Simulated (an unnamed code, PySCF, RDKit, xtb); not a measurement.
# C7H9O+: ranking a sample of isomers

Which of a sample of isomers of C7H9O+ (charge +1) is the most stable in the gas at 298.15 K, and what are its properties? The sample is small against all isomers, and the most stable one of this formula need not be in it.

The funnel: GFN2-xTB relaxations, single points with a density functional, relaxations at B3LYP/def2-SVP, harmonic vibrations (at GFN2-xTB), and a last energy at a higher level. All values are calculated.

### 1 Candidates

Isomers were taken from a list of plausible structures; this is a sample, not all of them. That gives 14 candidates.

| label | SMILES | spin |
| --- | --- | --- |
| c105 | COC1=CC=CC[CH+]1 | singlet |
| c318 | C#CC[C@H](C)CC#[O+] | singlet |
| c331 | C#CC[CH+]/C=C\OC | singlet |
| c336 | CCC#CCCC#[O+] | singlet |
| c404 | C=C(COC)c1c[cH+]1 | singlet |
| c505 | C=C/C(C#[O+])=C\CC | singlet |
| c532 | Cc1ccc(C)[o+]c1 | singlet |
| c556 | C=Cc1c[c+]1COC | singlet |
| c596 | C#C/C(=C/[CH+]C)OC | singlet |
| c724 | C=COc1[cH+]c1CC | singlet |
| c744 | C=Cc1c(OC)[c+]1C | singlet |
| c882 | CO[C@@H]1[c+]2cc2[C@H]1C | singlet |
| c895 | CCc1cc[o+]cc1 | singlet |
| c995 | CCCC#CCC#[O+] | singlet |

Candidates are built by distance geometry, with a force field where one applies, in up to four conformers (letters a to d).

### 2 First filter: tight binding

All 34 starts are relaxed the same way. One of them, c895a (taken from a list of plausible isomers, embedded by distance geometry and MMFF94), in full:

Input file start.xyz:

```xyz
17
c895a
C     -1.150136    -0.244281    -0.684046
C      0.344099    -0.344690    -0.267526
C      1.229534     0.352337    -1.327526
C      1.722779    -0.347562    -2.414125
C      2.488851     0.307549    -3.353142
C      2.277346     2.355964    -2.132197
C      1.496747     1.722046    -1.204744
O      2.782958     1.689334    -3.285295
H     -1.344428    -0.786129    -1.598690
H     -1.461157     0.771008    -0.748862
H     -1.728288    -0.763390     0.096082
H      0.502923     0.101253     0.693757
H      0.665893    -1.394411    -0.205053
H      1.474544    -1.415351    -2.515221
H      2.840650    -0.287855    -4.195424
H      2.509762     3.433675    -2.078660
H      1.119610     2.259945    -0.355865
```

On the command line:

```console
$ xtb start.xyz --gfn 2 --opt --chrg 1
```

Output, cut to the lines that bear on the results:

```text
* xtb version 6.7.1
[...]
          :  # basis functions                  41          :
[...]
          :  # electrons                        42          :
[...]
          :  Hamiltonian                  GFN2-xTB          :
[...]
          :  net charge                          1          :
          :  unpaired electrons                  0          :
[...]
   *** convergence criteria satisfied after 11 iterations ***
[...]
   *** GEOMETRY OPTIMIZATION CONVERGED AFTER 8 ITERATIONS ***
[...]
   *** convergence criteria satisfied after 3 iterations ***
[...]
         ::                     SUMMARY                     ::
         :::::::::::::::::::::::::::::::::::::::::::::::::::::
         :: total energy             -23.191490779546 Eh    ::
         :: gradient norm              0.000623385839 Eh/a0 ::
         :: HOMO-LUMO gap              2.688878083827 eV    ::
         ::.................................................::
         :: SCC energy               -23.548873175599 Eh    ::
         :: -> isotropic ES            0.096378746876 Eh    ::
         :: -> anisotropic ES         -0.011137989201 Eh    ::
         :: -> anisotropic XC          0.014152020219 Eh    ::
         :: -> dispersion             -0.010780895594 Eh    ::
         :: repulsion energy           0.357382396053 Eh    ::
         :: add. restraining           0.000000000000 Eh    ::
         :: total charge               1.000000000000 e     ::
         :::::::::::::::::::::::::::::::::::::::::::::::::::::
[...]
        21        2.0000           -0.5928073             -16.1311 (HOMO)
        22                         -0.4939929             -13.4422 (LUMO)
[...]
          | TOTAL ENERGY              -23.191490779546 Eh   |
          | GRADIENT NORM               0.000623385839 Eh/α |
          | HOMO-LUMO GAP               2.688878083827 eV   |
           -------------------------------------------------
[...]
```

### 3 Distinct minima at GFN2-xTB

34 of the 34 relaxations converged; 1 ended on a minimum already found. 33 distinct structures remain, the lowest 22 here:

| label | start | SMILES after | spin | energy (kcal/mol) |
| --- | --- | --- | --- | --- |
| c532a | drawn | Cc1ccc(C)[o+]c1 | singlet | 0.0 |
| c895a | drawn | CCc1cc[o+]cc1 | singlet | 9.6 |
| c105b | drawn | COC1=CC=CC[CH+]1 | singlet | 31.1 |
| c105a | drawn | COC1=CC=CC[CH+]1 | singlet | 31.3 |
| c505a | drawn | C=C/C(C#[O+])=C\CC | singlet | 58.6 |
| c744a | drawn | C=Cc1c(OC)[c+]1C | singlet | 63.0 |
| c744b | drawn | C=Cc1c(OC)[c+]1C | singlet | 63.3 |
| c596a | drawn | C#C/C(=C/[CH+]C)OC | singlet | 64.2 |
| c596b | drawn | C#C/C(=C/[CH+]C)OC | singlet | 66.4 |
| c336b | drawn | CCC#CCCC#[O+] | singlet | 70.7 |
| c336c | drawn | CCC#CCCC#[O+] | singlet | 70.7 |
| c336a | drawn | CCC#CCCC#[O+] | singlet | 71.1 |
| c995a | drawn | CCCC#CCC#[O+] | singlet | 71.2 |
| c995b | drawn | CCCC#CCC#[O+] | singlet | 71.3 |
| c318a | drawn | C#CC[C@H](C)CC#[O+] | singlet | 72.6 |
| c318b | drawn | C#CC[C@H](C)CC#[O+] | singlet | 73.3 |
| c318c | drawn | C#CC[C@H](C)CC#[O+] | singlet | 73.7 |
| c724d | drawn | C=COc1[cH+]c1CC | singlet | 74.9 |
| c724c | drawn | C=COc1[cH+]c1CC | singlet | 75.5 |
| c724a | drawn | C=COc1[cH+]c1CC | singlet | 76.2 |
| c331b | drawn | C#CC[CH+]/C=C\OC | singlet | 76.6 |
| c331a | drawn | C#CC[CH+]/C=C\OC | singlet | 76.6 |

### 4 Single points on the low minima

A choice of the minima (the low ones first, few conformers of a pattern, up to a cap) and the lowest that fell apart get a single point at r2SCAN-D4/def2-SVP on the tight-binding geometry, and one at HF/STO-3G for comparison. The lowest singlets are also tried as triplets at the same geometry (label ending in t). The first, c532a:

Input file input.yaml:

```yaml
crystal:
  periodic: [false, false, false]
  atoms:
    - {symbol: C, position_ang: [-1.235506, 1.231929, 0.136592]}
    - {symbol: C, position_ang: [-0.107047, 0.837063, -0.741084]}
    - {symbol: C, position_ang: [0.642387, -0.333476, -0.505609]}
    - {symbol: C, position_ang: [1.688915, -0.666910, -1.341289]}
    - {symbol: C, position_ang: [1.993318, 0.167377, -2.417315]}
    - {symbol: C, position_ang: [3.083940, -0.077949, -3.382509]}
    - {symbol: C, position_ang: [0.277410, 1.590057, -1.830797]}
    - {symbol: O, position_ang: [1.279779, 1.253468, -2.615035]}
    - {symbol: H, position_ang: [-1.761764, 2.096247, -0.256181]}
    - {symbol: H, position_ang: [-0.864600, 1.470735, 1.133728]}
    - {symbol: H, position_ang: [-1.936516, 0.405852, 0.246078]}
    - {symbol: H, position_ang: [0.390378, -0.965648, 0.333210]}
    - {symbol: H, position_ang: [2.273958, -1.558231, -1.179304]}
    - {symbol: H, position_ang: [3.122420, 0.714465, -4.124988]}
    - {symbol: H, position_ang: [2.938293, -1.035062, -3.883917]}
    - {symbol: H, position_ang: [4.042631, -0.135711, -2.866440]}
    - {symbol: H, position_ang: [-0.209264, 2.510105, -2.127761]}
basis:
  gaussian: {orbitals: def2-SVP}
total_charge: 1
magnetization: {spin_polarized: false, initial_magnetization: 0}
hamiltonian: {xc: r2scan, dispersion: d4}
scf: {lower_state_search: "off"}
```

On the command line:

```console
$ dft run input.yaml --threads 4 --pin off --max-ram 7830MiB --events-out events.jsonl --progress --plain --runs-dir runs
```

Output, cut to the lines that bear on the results:

```text
Warning: RAYON_NUM_THREADS=4 ignored (pool sized by the plan → 4); use --threads N
Functional definition: r2SCAN
  name "r2SCAN"
[...]
1771 factors; their error is unknown
[...]
mean field -9433.28927651 eV, -346.6669867987 hartree, gradient 6.9e-6 eV, S^2 0.000000; 0 other end points of the search recorded, 0 dependent functions left out
reference -9433.28928750 eV, -346.6669872024 hartree; 29, 29 occupied and 128, 128 virtual orbitals, 1771 factors
Total energy: -9433.39021223 eV, -346.6706961178 hartree
Checks for a lower state left out: stability, starts, cluster_reference, orbital_swaps, neighbouring_geometries, increment
```

It took 2.1 s on 4 threads of Arm Neoverse V1, shared host; peak memory 0.21 GiB.

Relative energies in kcal/mol, each column from its lowest structure that stays in one piece:

| label | SMILES | spin | GFN2-xTB | HF/STO-3G | r2SCAN-D4/def2-SVP |
| --- | --- | --- | --- | --- | --- |
| c532a | Cc1ccc(C)[o+]c1 | singlet | 0.0 | 0.0 | 0.0 |
| c895a | CCc1cc[o+]cc1 | singlet | 9.6 | 7.2 | 8.5 |
| c105b | COC1=CC=CC[CH+]1 | singlet | 31.1 | 48.8 | 30.0 |
| c105a | COC1=CC=CC[CH+]1 | singlet | 31.3 | 50.6 | 31.3 |
| c105bt | COC1=CC=CC[CH+]1 | triplet | – | – | 62.4 |
| c532at | Cc1ccc(C)[o+]c1 | triplet | – | – | 72.5 |
| c895at | CCc1cc[o+]cc1 | triplet | – | – | 95.5 |

### 5 Refinement at B3LYP/def2-SVP

3 candidates are relaxed at B3LYP/def2-SVP (chosen among the lowest in one piece). The first, c532a:

input.yaml, as its differences from that of step 4:

```diff
@@ -1 +1,3 @@
+basis:
+  gaussian: {orbitals: def2-SVP}
 crystal:
@@ -20,7 +22,5 @@
     - {symbol: H, position_ang: [-0.209264, 2.510105, -2.127761]}
-basis:
-  gaussian: {orbitals: def2-SVP}
 total_charge: 1
-magnetization: {spin_polarized: false, initial_magnetization: 0}
-hamiltonian: {xc: r2scan, dispersion: d4}
+hamiltonian: {xc: {name: B3LYP}}
 scf: {lower_state_search: "off"}
+relax: {f_tol: 0.006}
```

On the command line:

```console
$ dft run input.yaml --threads 4 --pin off --max-ram 7830MiB --events-out events.jsonl --progress --plain --runs-dir runs
```

Output, cut to the lines that bear on the results:

```text
Warning: RAYON_NUM_THREADS=4 ignored (pool sized by the plan → 4); use --threads N
[...]
Functional definition: B3LYP
  name "B3LYP"
[...]
1810 factors; integrals over basis functions are off by at most 2.7e-4 eV
[...]
mean field -9438.94657284 eV, -346.8748886041 hartree, gradient 5.5e-6 eV, S^2 0.000000; 0 other end points of the search recorded, 0 dependent functions left out
[...]
Atom 13 at     3.696423     0.817173    -3.526938 Å, force     0.000048    -0.002058     0.000544 eV/Å
Atom 14 at     2.641151    -0.308566    -4.402278 Å, force     0.002258     0.001063     0.002876 eV/Å
Atom 15 at     3.735961    -0.931211    -3.125095 Å, force    -0.000578     0.002793    -0.000799 eV/Å
Atom 16 at    -0.381406     2.333046    -2.321022 Å, force     0.000509     0.000164    -0.000130 eV/Å
Dipole moment:     0.055206    -0.117336     0.080649 e Å
Checks for a lower state left out: stability, starts, cluster_reference, orbital_swaps, neighbouring_geometries, increment
```

Wall time 73 s (4 threads of Arm Neoverse V1, shared host); peak memory 0.43 GiB.

Energy change by step (eV): 0.0000, -0.0556, -0.0634, -0.0638, -0.0639, -0.0640, -0.0644, -0.0649, -0.0657, -0.0664, -0.0675, -0.0690, -0.0700, -0.0755, -0.0778, -0.0756, -0.0797, -0.0801, -0.0813, -0.0821, -0.0739, -0.0827, -0.0823, -0.0830, -0.0831, -0.0832, -0.0833, -0.0833.

After the run. Some bond lengths: C1–C2 1.502 Å, C2–C3 1.415 Å, C3–C4 1.394 Å, C4–C5 1.391 Å, C5–C6 1.483 Å, C2–C7 1.380 Å, C5–O8 1.333 Å, C7–O8 1.331 Å, C1–H9 1.098 Å, C1–H10 1.102 Å, C1–H11 1.102 Å, C3–H12 1.094 Å, C4–H13 1.091 Å, C6–H14 1.103 Å, C6–H15 1.103 Å, C6–H16 1.097 Å. Some angles: C1–C2–C3 122.7°, C1–C2–C7 121.8°, C3–C2–C7 115.5°, C2–C3–C4 121.1°, C3–C4–C5 119.4°, C4–C5–C6 127.4°, C4–C5–O8 118.0°, C6–C5–O8 114.6°, C2–C7–O8 122.1°, C5–O8–C7 123.9°.

### 6 After refinement

```
label     spin  r2SCAN-D4/def2-SVP (kcal/mol)  B3LYP/def2-SVP, relaxed (kcal/mol)  time
c532a  singlet                            0.0                                 0.0  73 s
c895a  singlet                            8.5                                 8.4  16 s
c105b  singlet                           30.0                                30.9  16 s
```

c532a: Some bond lengths: C1–C2 1.502 Å, C2–C3 1.415 Å, C3–C4 1.394 Å, C4–C5 1.391 Å, C5–C6 1.483 Å, C2–C7 1.380 Å, C5–O8 1.333 Å, C7–O8 1.331 Å, C1–H9 1.098 Å, C1–H10 1.102 Å, C1–H11 1.102 Å, C3–H12 1.094 Å, C4–H13 1.091 Å, C6–H14 1.103 Å, C6–H15 1.103 Å, C6–H16 1.097 Å. Some angles: C1–C2–C3 122.7°, C1–C2–C7 121.8°, C3–C2–C7 115.5°, C2–C3–C4 121.1°, C3–C4–C5 119.4°, C4–C5–C6 127.4°, C4–C5–O8 118.0°, C6–C5–O8 114.6°, C2–C7–O8 122.1°, C5–O8–C7 123.9°.

c895a: Some bond lengths: C1–C2 1.548 Å, C2–C3 1.495 Å, C3–C4 1.415 Å, C4–C5 1.373 Å, C3–C7 1.415 Å, C6–C7 1.373 Å, C5–O8 1.329 Å, C6–O8 1.329 Å, C1–H9 1.100 Å, C1–H10 1.100 Å, C1–H11 1.099 Å, C2–H12 1.101 Å, C2–H13 1.101 Å, C4–H14 1.092 Å, C5–H15 1.092 Å, C6–H16 1.092 Å. Some angles: C1–C2–C3 111.6°, C2–C3–C4 121.6°, C2–C3–C7 121.6°, C4–C3–C7 116.9°, C3–C4–C5 119.6°, C4–C5–O8 121.2°, C3–C7–C6 119.6°, C7–C6–O8 121.2°, C5–O8–C6 121.5°, C1–C2–H12 109.5°.

c105b: Some bond lengths: C2–C3 1.428 Å, C3–C4 1.405 Å, C4–C5 1.378 Å, C5–C6 1.465 Å, C2–C7 1.388 Å, C6–C7 1.470 Å, C1–O8 1.430 Å, C2–O8 1.327 Å, C1–H9 1.096 Å, C1–H10 1.102 Å, C1–H11 1.102 Å, C3–H12 1.095 Å, C4–H13 1.092 Å, C5–H14 1.094 Å, C6–H15 1.116 Å, C6–H16 1.116 Å. Some angles: C2–C3–C4 123.6°, C3–C2–C7 118.0°, C3–C2–O8 115.3°, C7–C2–O8 126.8°, C3–C4–C5 119.4°, C4–C5–C6 120.2°, C5–C6–C7 118.3°, C2–C7–C6 120.5°, C1–O8–C2 120.2°, C2–C3–H12 116.4°.

### 7 Vibrations and thermal terms

The lowest few in one piece go on as finalists. In this search the thermal terms come from GFN2-xTB at its own nearest minimum. The first, c532a:

Input file start.xyz:

```xyz
17
c532a
C     -1.275473     1.232113     0.134855
C     -0.120297     0.825660    -0.734823
C      0.739488    -0.249838    -0.408887
C      1.802307    -0.599805    -1.239835
C      2.020389     0.120910    -2.409668
C      3.087598    -0.095880    -3.416107
C      0.170820     1.484112    -1.912711
O      1.192958     1.127921    -2.687538
H     -1.821496     2.087429    -0.285581
H     -0.921983     1.509317     1.140712
H     -1.982624     0.395558     0.252042
H      0.567433    -0.815494     0.511775
H      2.467482    -1.428135    -0.991524
H      3.696423     0.817173    -3.526938
H      2.641151    -0.308566    -4.402278
H      3.735961    -0.931211    -3.125095
H     -0.381406     2.333046    -2.321022
```

On the command line:

```console
$ xtb start.xyz --gfn 2 --ohess tight --chrg 1
```

Output, cut to the lines that bear on the results:

```text
[...]
         ::                     SUMMARY                     ::
         :::::::::::::::::::::::::::::::::::::::::::::::::::::
         :: total energy             -23.206354222687 Eh    ::
         :: gradient norm              0.000061941228 Eh/a0 ::
         :: HOMO-LUMO gap              3.135114337619 eV    ::
         ::.................................................::
         :: SCC energy               -23.565916859084 Eh    ::
         :: -> isotropic ES            0.092408569905 Eh    ::
         :: -> anisotropic ES         -0.011980215434 Eh    ::
         :: -> anisotropic XC          0.013455544119 Eh    ::
         :: -> dispersion             -0.010437685278 Eh    ::
         :: repulsion energy           0.359562636397 Eh    ::
         :: add. restraining           0.000000000000 Eh    ::
         :: total charge               1.000000000000 e     ::
         :::::::::::::::::::::::::::::::::::::::::::::::::::::
[...]
          | TOTAL ENERGY              -23.206354222687 Eh   |
          | TOTAL ENTHALPY            -23.059364061407 Eh   |
          | TOTAL FREE ENERGY         -23.099353141680 Eh   |
          | GRADIENT NORM               0.000062156700 Eh/α |
[...]
```

### 8 Zero-point energy and free-energy terms

As xtb prints them, at 298.15 K, with its own treatment of low modes:

```
label            SMILES     spin  lowest mode (cm⁻¹)  zero-point (kcal/mol)  G − E (kcal/mol)
c532a   Cc1ccc(C)[o+]c1  singlet                 78i                   87.0              67.1
c895a     CCc1cc[o+]cc1  singlet                  41                   88.2              68.1
c105b  COC1=CC=CC[CH+]1  singlet                 112                   86.0              66.1
```

c532a keeps an imaginary mode, so the thermal terms were not taken at a true minimum.

### 9 Last filter: a higher level

Single points at CCSD(T)/def2-SVP + MP2/def2-TZVPP - MP2/def2-SVP on the refined geometries decide the order.

c532a, CCSD(T)/def2-SVP:

Input file input.yaml:

```yaml
crystal:
  periodic: [false, false, false]
  atoms:
    - {symbol: C, position_ang: [-1.275473, 1.232113, 0.134855]}
    - {symbol: C, position_ang: [-0.120297, 0.825660, -0.734823]}
    - {symbol: C, position_ang: [0.739488, -0.249838, -0.408887]}
    - {symbol: C, position_ang: [1.802307, -0.599805, -1.239835]}
    - {symbol: C, position_ang: [2.020389, 0.120910, -2.409668]}
    - {symbol: C, position_ang: [3.087598, -0.095880, -3.416107]}
    - {symbol: C, position_ang: [0.170820, 1.484112, -1.912711]}
    - {symbol: O, position_ang: [1.192958, 1.127921, -2.687538]}
    - {symbol: H, position_ang: [-1.821496, 2.087429, -0.285581]}
    - {symbol: H, position_ang: [-0.921983, 1.509317, 1.140712]}
    - {symbol: H, position_ang: [-1.982624, 0.395558, 0.252042]}
    - {symbol: H, position_ang: [0.567433, -0.815494, 0.511775]}
    - {symbol: H, position_ang: [2.467482, -1.428135, -0.991524]}
    - {symbol: H, position_ang: [3.696423, 0.817173, -3.526938]}
    - {symbol: H, position_ang: [2.641151, -0.308566, -4.402278]}
    - {symbol: H, position_ang: [3.735961, -0.931211, -3.125095]}
    - {symbol: H, position_ang: [-0.381406, 2.333046, -2.321022]}
basis:
  gaussian:
    orbitals: def2-SVP
total_charge: 1
correlation:
  method: ccsd_t
  frozen_orbitals: {C: 1, H: 0, O: 1}
```

On the command line:

```console
$ dft run input.yaml --threads 4 --pin off --max-ram 7830MiB --events-out events.jsonl --progress --plain --runs-dir runs
```

Output, cut to the lines that bear on the results:

```text
Warning: RAYON_NUM_THREADS=4 ignored (pool sized by the plan → 4); use --threads N
Functional definition: HF
  name "HF"
[...]
1621 factors; integrals over basis functions are off by at most 1.4e-3 eV
[...]
mean field -9379.37301384 eV, -344.6856006911 hartree, gradient 1.3e-6 eV, S^2 0.000000; 0 other end points of the search recorded, 0 dependent functions left out
8 core orbitals not correlated: weight in the atoms' cores, before any rotation towards them, 1.000 or more for the frozen orbitals, at most 0.000 for the correlated occupied ones
reference -9379.37301384 eV, -344.6856006911 hartree; 21, 21 occupied and 128, 128 virtual orbitals, 1621 factors
second order -29.92803843 eV of doubles, -0.00000000 eV of singles
cycle   1  -30.43496075 eV  change   -5.1e-1 eV  update   1.4e-1
[...]
cycle  10  -31.50980287 eV  change    1.1e-5 eV  update   3.2e-5
perturbative correction -1.27530985 eV, -0.0468667724 hartree
Total energy: -9412.15812656 eV, -345.8904313611 hartree
```

It took 47 s on 4 threads of Arm Neoverse V1, shared host; peak memory 1.7 GiB.

### 10 c532a at MP2/def2-TZVPP

input.yaml, as its differences from that of step 9:

```diff
@@ -22,6 +22,6 @@
   gaussian:
-    orbitals: def2-SVP
+    orbitals: def2-TZVPP
 total_charge: 1
 correlation:
-  method: ccsd_t
+  method: mp2
   frozen_orbitals: {C: 1, H: 0, O: 1}
```

On the command line:

```console
$ dft run input.yaml --threads 4 --pin off --max-ram 7830MiB --events-out events.jsonl --progress --plain --runs-dir runs
```

Output, cut to the lines that bear on the results:

```text
Warning: RAYON_NUM_THREADS=4 ignored (pool sized by the plan → 4); use --threads N
[... 2 set-up lines as earlier in the session ...]
[...]
2251 factors; integrals over basis functions are off by at most 9.3e-4 eV
[...]
mean field -9389.86331065 eV, -345.0711119884 hartree, gradient 8.1e-6 eV, S^2 0.000000; 0 other end points of the search recorded, 0 dependent functions left out
8 core orbitals not correlated: weight in the atoms' cores, before any rotation towards them, 1.000 or more for the frozen orbitals, at most 0.000 for the correlated occupied ones
reference -9389.86331065 eV, -345.0711119884 hartree; 21, 21 occupied and 345, 345 virtual orbitals, 2251 factors
second order -36.47513701 eV of doubles, -0.00000000 eV of singles
Total energy: -9426.33844766 eV, -346.4115485497 hartree
```

Wall time 11 s (4 threads of Arm Neoverse V1, shared host); peak memory 1.5 GiB.

(Part 1 of 2 ends here.)
